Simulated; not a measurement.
# CaS: the cost of one run

Computed with an electronic-structure code (DFT PBE, scalar-relativistic, plane waves, PAW, unless a step's input says otherwise).

## Step 1: The system as given

The structure is cubic, space group Pm-3m (No. 221). The conventional cell has a = 3.688 Å, b = 3.688 Å, c = 3.688 Å, α = 90.00°, β = 90.00°, γ = 90.00°. Ca (site symmetry m-3m) has 8 S at 3.19 Å as nearest neighbours. S (site symmetry m-3m) is surrounded by 8 Ca at 3.19 Å.

As a file:

```cif
data_structure
_symmetry_space_group_name_H-M 'P 1'
_symmetry_Int_Tables_number 1
_cell_length_a 3.6875
_cell_length_b 3.6875
_cell_length_c 3.6875
_cell_angle_alpha 90.000
_cell_angle_beta 90.000
_cell_angle_gamma 90.000
_cell_volume 50.14
loop_
_atom_site_label
_atom_site_type_symbol
_atom_site_fract_x
_atom_site_fract_y
_atom_site_fract_z
_atom_site_occupancy
Ca1 Ca 0.50000 0.50000 0.50000 1
S1 S 0.00000 0.00000 0.00000 1
```

Recipe of the guess: species swapped into a database cell of HfCo (Pm-3m, No. 221), with S on the Hf sites and Ca on the Co sites. Lengths come from tabulated atomic sizes and are only a guess.

## Step 2: The guess as it stands, on a coarse mesh

The input, input.yaml:

```yaml
crystal:
  lattice:
    - [3.68754436, 0.0, 0.0]
    - [0.0, 3.68754436, 0.0]
    - [0.0, 0.0, 3.68754436]
  atoms:
    - { symbol: Ca, position: [0.5, 0.5, 0.5] }
    - { symbol: S, position: [0.0, 0.0, 0.0] }
basis:
  ecutwfc: 420
kpoints:
  mp_grid: { grid: [6, 6, 6] }
hamiltonian:
  xc: pbe
scf:
  occupations: { method: gaussian, width: 0.1 }
  lower_state_search: "off"
output:
  forces: true
  stress: true
  eigenvalues: true
```

Run with:

```bash
$ dft run input.yaml --threads 1 --pin off --max-ram 2048MiB --backend cpu --events-out ev --progress --plain --runs-dir out
```

**Question.** How long does this run take on 1 thread of Intel Xeon Platinum 8259CL at 2.50GHz (Skylake/Cascade Lake), shared host, and how much memory does it need?

About 1.1 s, with a peak of 0.33 GiB.
